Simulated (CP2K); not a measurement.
**C3H5ClSi (SMILES ClCC1=C[SiH2]1) at AM1**

What is the energy change on altering one bond length of C3H5ClSi at AM1? 

The calculation is run with CP2K 2026.2.

2 further runs of the same task are left out: 2 set aside as unsound or not needed.

## Step 1: The system as given

C3H5ClSi: 10 atoms, total charge 0, spin state singlet. As SMILES, `ClCC1=C[SiH2]1`. The coordinates come from a GFN2-xTB relaxation. This is one conformer, not always the lowest.

Bond lengths: Cl1–C2 1.798 Å, C2–C3 1.471 Å, C3–C4 1.340 Å, C3–Si5 1.867 Å, C4–Si5 1.864 Å, C2–H6 1.092 Å, C2–H7 1.092 Å, C4–H8 1.076 Å, Si5–H9 1.455 Å, Si5–H10 1.453 Å. Some angles: Cl1–C2–C3 111.0°, C2–C3–C4 137.5°, C2–C3–Si5 153.7°, C4–C3–Si5 68.8°, C3–C4–Si5 69.1°, C3–Si5–C4 42.1°, Cl1–C2–H6 106.0°, Cl1–C2–H7 106.6°, C3–C2–H6 110.8°, C3–C2–H7 112.3°.

## Step 2: Energy and forces at AM1

run.inp reads:

```
&GLOBAL
   PROJECT_NAME run
   RUN_TYPE ENERGY_FORCE
   PRINT_LEVEL MEDIUM
&END GLOBAL
&FORCE_EVAL
   METHOD QS
   &DFT
      &QS
         METHOD AM1
         EPS_DEFAULT 1.0E-10
         &SE
            &COULOMB
               CUTOFF [angstrom] 50
               RC_RANGE [angstrom] 0
            &END COULOMB
            &EXCHANGE
               CUTOFF [angstrom] 50
               RC_RANGE [angstrom] 0
            &END EXCHANGE
         &END SE
      &END QS
      &POISSON
         PERIODIC NONE
         POISSON_SOLVER ANALYTIC
      &END POISSON
      &SCF
         SCF_GUESS ATOMIC
         EPS_SCF 1.0E-07
         MAX_SCF 80
         ADDED_MOS 8
         &DIAGONALIZATION
            ALGORITHM STANDARD
         &END DIAGONALIZATION
         &MIXING
            METHOD DIRECT_P_MIXING
            ALPHA 0.4
         &END MIXING
      &END SCF
      &PRINT
         &MOMENTS
            PERIODIC F
            REFERENCE COM
            MAX_MOMENT 1
         &END MOMENTS
         &MO ON
            ENERGIES T
            OCCUPATION_NUMBERS T
            NDIGITS 6
            &EACH
               QS_SCF 0
            &END EACH
            ADD_LAST NUMERIC
         &END MO
         &HIRSHFELD OFF
         &END HIRSHFELD
      &END PRINT
   &END DFT
   &SUBSYS
      &CELL
         ABC 16.4 15.7 15.4
         PERIODIC NONE
      &END CELL
      &COORD
         Cl    -0.375260     2.255470     1.399170
         C     -1.051980     0.655560     0.936870
         C     -0.153360    -0.049190     0.010220
         C     -0.263490    -0.928950    -0.994900
         Si     1.521380    -0.483580    -0.692420
         H     -1.165340     0.096980     1.868240
         H     -2.033550     0.846640     0.498420
         H     -1.075500    -1.442770    -1.478640
         H      2.394140    -1.395370     0.030860
         H      2.202950     0.445210    -1.577820
      &END COORD
      &TOPOLOGY
         &CENTER_COORDINATES
         &END CENTER_COORDINATES
      &END TOPOLOGY
   &END SUBSYS
   &PRINT
      &FORCES ON
      &END FORCES
   &END PRINT
&END FORCE_EVAL
```

Run with:

```bash
OMP_NUM_THREADS=1 cp2k.psmp run.inp > run.out
```

Output:

```text
CP2K| version string:                                       CP2K version 2026.2
[...]
 GLOBAL| Method name                                                        CP2K
[...]
 GLOBAL| Run type                                                   ENERGY_FORCE
[...]
                             - Atoms:                                         10
[...]
                             - Spherical basis functions:                     25
[...]
 Number of electrons:                                                         28
[...]
     1 P_Mix/Diag. 0.40E+00    0.0     0.76183350       -27.0492677756 -2.70E+01
[...]
    21 DIIS/Diag.  0.36E-07    0.0     0.00000007       -33.3803158086  1.42E-14
  *** SCF run converged in    21 steps ***
  Core-core repulsion energy [eV]:                           1787.81300009773508
  Core Hamiltonian energy [eV]:                             -1423.52943745270341
  Two-electron integral energy [eV]:                        -2545.21629872999983
  Electronic energy [eV]:                                   -2696.13758681770332
  Total energy [eV]:                                         -908.32458671996812
  Atomic reference energy [eV]:                               910.11530562778455
  Heat of formation [kcal/mol]:                                41.29496229897998
[...]
 SE_DIPOLE| Moment [Debye]          0.05829495       1.59704065       0.55956473
 SE_DIPOLE| Derivative [a.u.]       0.00000000       0.00000000       0.00000000
 ENERGY| Total FORCE_EVAL ( QS ) energy [hartree]            -33.380315808566188
 FORCES| Atomic forces [hartree/bohr]
 FORCES|   Atom     x               y               z               |f|
 FORCES|      1 -5.52091338E-03 -1.46080868E-02 -4.98087010E-03   1.63916366E-02
 FORCES|      2  3.41050480E-02  5.69111579E-03 -1.63809240E-02   3.82606556E-02
 FORCES|      3  2.97017648E-03 -6.27432861E-03 -1.03674087E-02   1.24768710E-02
 FORCES|      4  1.65365825E-02  1.95776797E-02  2.26364829E-02   3.41929008E-02
 FORCES|      5 -3.42373462E-02  5.62314733E-04  4.74905081E-03   3.45697202E-02
 FORCES|      6 -3.04492228E-04 -8.32395657E-03  1.57884899E-02   1.78509771E-02
 FORCES|      7 -1.41115633E-02  4.95754598E-03 -8.12423367E-03   1.70210650E-02
 FORCES|      8  1.80786300E-03 -1.55335957E-03 -2.78615466E-03   3.66659957E-03
 FORCES|      9 -9.28455461E-04  7.51707170E-04 -9.70225865E-04   1.53897090E-03
 FORCES|     10 -3.16899516E-04 -7.80631869E-04  4.35793395E-04   9.48539562E-04
 FORCES| Sum    -6.93889390E-16  2.22044605E-16  1.38777878E-17
 FORCES| Total atomic force                                       7.28682980E-16
[...]
```

Wall time 0.24 s (1 thread of Arm Neoverse V2, shared host).

## Step 3: The distorted shape

run.inp reads:

```
&GLOBAL
  PROJECT_NAME run
  RUN_TYPE ENERGY_FORCE
  PRINT_LEVEL MEDIUM
&END GLOBAL
&FORCE_EVAL
  METHOD QS
  &DFT
    CHARGE 0
    MULTIPLICITY 1
    &QS
      METHOD AM1
      EPS_DEFAULT 1.0E-10
      &SE
        &COULOMB
          CUTOFF [angstrom] 50
          RC_RANGE [angstrom] 0
        &END COULOMB
        &EXCHANGE
          CUTOFF [angstrom] 50
          RC_RANGE [angstrom] 0
        &END EXCHANGE
      &END SE
    &END QS
    &POISSON
      PERIODIC NONE
      POISSON_SOLVER ANALYTIC
    &END POISSON
    &SCF
      SCF_GUESS ATOMIC
      EPS_SCF 1.0E-07
      MAX_SCF 80
      ADDED_MOS 8
      &DIAGONALIZATION
        ALGORITHM STANDARD
      &END DIAGONALIZATION
      &MIXING
        METHOD DIRECT_P_MIXING
        ALPHA 0.4
      &END MIXING
    &END SCF
    &PRINT
      &MOMENTS
        PERIODIC F
        REFERENCE COM
        MAX_MOMENT 1
      &END MOMENTS
      &MO ON
        ENERGIES T
        OCCUPATION_NUMBERS T
        NDIGITS 6
        &EACH
          QS_SCF 0
        &END EACH
        ADD_LAST NUMERIC
      &END MO
      &HIRSHFELD OFF
      &END HIRSHFELD
    &END PRINT
  &END DFT
  &SUBSYS
    &CELL
      ABC [angstrom] 17 15.7 15.4
      PERIODIC NONE
    &END CELL
    &COORD
      Cl     0.213657     2.140827     1.662229
      C     -0.463063     0.540917     1.199929
      C      0.435557    -0.163833     0.273279
      C      0.325427    -1.043593    -0.731841
      Si     2.110297    -0.598223    -0.429361
      H     -0.576423    -0.017663     2.131299
      H     -2.033550     0.846640     0.498420
      H     -0.486583    -1.557413    -1.215581
      H      2.983057    -1.510013     0.293919
      H      2.791867     0.330567    -1.314761
    &END COORD
    &TOPOLOGY
      &CENTER_COORDINATES
      &END CENTER_COORDINATES
    &END TOPOLOGY
  &END SUBSYS
  &PRINT
    &FORCES ON
    &END FORCES
  &END PRINT
&END FORCE_EVAL
```

Run with:

```bash
OMP_NUM_THREADS=1 cp2k.psmp run.inp > run.out
```

Output:

```text
CP2K| version string:                                       CP2K version 2026.2
[...]
 GLOBAL| Method name                                                        CP2K
[...]
 GLOBAL| Run type                                                   ENERGY_FORCE
[...]
                             - Atoms:                                         10
[...]
                             - Spherical basis functions:                     25
[...]
 Number of electrons:                                                         28
[...]
     1 P_Mix/Diag. 0.40E+00    0.0     0.75695326       -27.1868874900 -2.72E+01
[...]
    20 DIIS/Diag.  0.30E-07    0.0     0.00000008       -33.2768688864 -2.84E-14
  *** SCF run converged in    20 steps ***
  Core-core repulsion energy [eV]:                           1760.32166441222967
  Core Hamiltonian energy [eV]:                             -1419.05789742416005
  Two-electron integral energy [eV]:                        -2493.54683959803879
  Electronic energy [eV]:                                   -2665.83131722317967
  Total energy [eV]:                                         -905.50965281094977
  Atomic reference energy [eV]:                               910.11530562778455
  Heat of formation [kcal/mol]:                               106.20888549464998
[...]
 SE_DIPOLE| Moment [Debye]          0.22115472       1.58291088       0.62827886
 SE_DIPOLE| Derivative [a.u.]       0.00000000       0.00000000       0.00000000
 ENERGY| Total FORCE_EVAL ( QS ) energy [hartree]            -33.276868886356795
 FORCES| Atomic forces [hartree/bohr]
 FORCES|   Atom     x               y               z               |f|
 FORCES|      1 -1.56350971E-02 -2.26591269E-02 -1.06519961E-02   2.95187621E-02
 FORCES|      2 -3.67866227E-02  2.33497198E-02 -5.40910987E-02   6.94572673E-02
 FORCES|      3 -1.82956988E-02  3.72738264E-03 -6.23637561E-03   1.96854860E-02
 FORCES|      4  1.74934690E-02  1.84935153E-02  2.22500064E-02   3.38096783E-02
 FORCES|      5 -3.36077632E-02  2.61741335E-04  4.05582956E-03   3.38526219E-02
 FORCES|      6 -1.26292924E-02 -2.90651331E-03  5.78761270E-03   1.41930725E-02
 FORCES|      7  9.88615807E-02 -1.90862161E-02  4.22212852E-02   1.09181192E-01
 FORCES|      8  1.83338467E-03 -1.22263835E-03 -2.90058867E-03   3.64274053E-03
 FORCES|      9 -9.62309646E-04  8.67050241E-04 -8.22012864E-04   1.53411901E-03
 FORCES|     10 -2.71650471E-04 -8.24914671E-04  3.87338108E-04   9.50951630E-04
 FORCES| Sum    -5.55111512E-16 -4.71844785E-16 -5.27355937E-16
 FORCES| Total atomic force                                       8.99383442E-16
[...]
```

It took 0.22 s on 1 thread of Arm Neoverse V2, shared host.

## Step 4: Outcome

At AM1:

```
                                                         quantity           value
                                        first shape: total energy    -33.38032 Eh
                                       first shape: dipole moment          1.69 D
                                         first shape: HOMO energy       -10.13 eV
                                         first shape: LUMO energy         0.16 eV
                                       first shape: HOMO–LUMO gap        10.29 eV
           first shape: heat of formation at this unrelaxed shape   41.3 kcal/mol
                            first shape: largest force on an atom      1.967 eV/Å
                                    distorted shape: total energy    -33.27687 Eh
                                   distorted shape: dipole moment          1.72 D
                                     distorted shape: HOMO energy        -9.63 eV
                                     distorted shape: LUMO energy        -0.10 eV
                                   distorted shape: HOMO–LUMO gap         9.53 eV
       distorted shape: heat of formation at this unrelaxed shape  106.2 kcal/mol
                        distorted shape: largest force on an atom      5.614 eV/Å
energy change with the C2–H7 bond stretched from 1.092 to 1.747 Å        2.815 eV
```

**Reading.** One bond (distorted shape) is far stretched, which a spin-restricted single reference describes badly. With the C2–H7 bond stretched from 1.092 to 1.747 Å the energy rises by 2.81 eV (272 kJ/mol). The first shape isn't relaxed at this level, so the change isn't measured from a minimum. A restricted reference can't describe the breaking bond well at this length. The largest force (first shape) is 1.97 eV/Å: the shape isn't a stationary point for this species at this level.
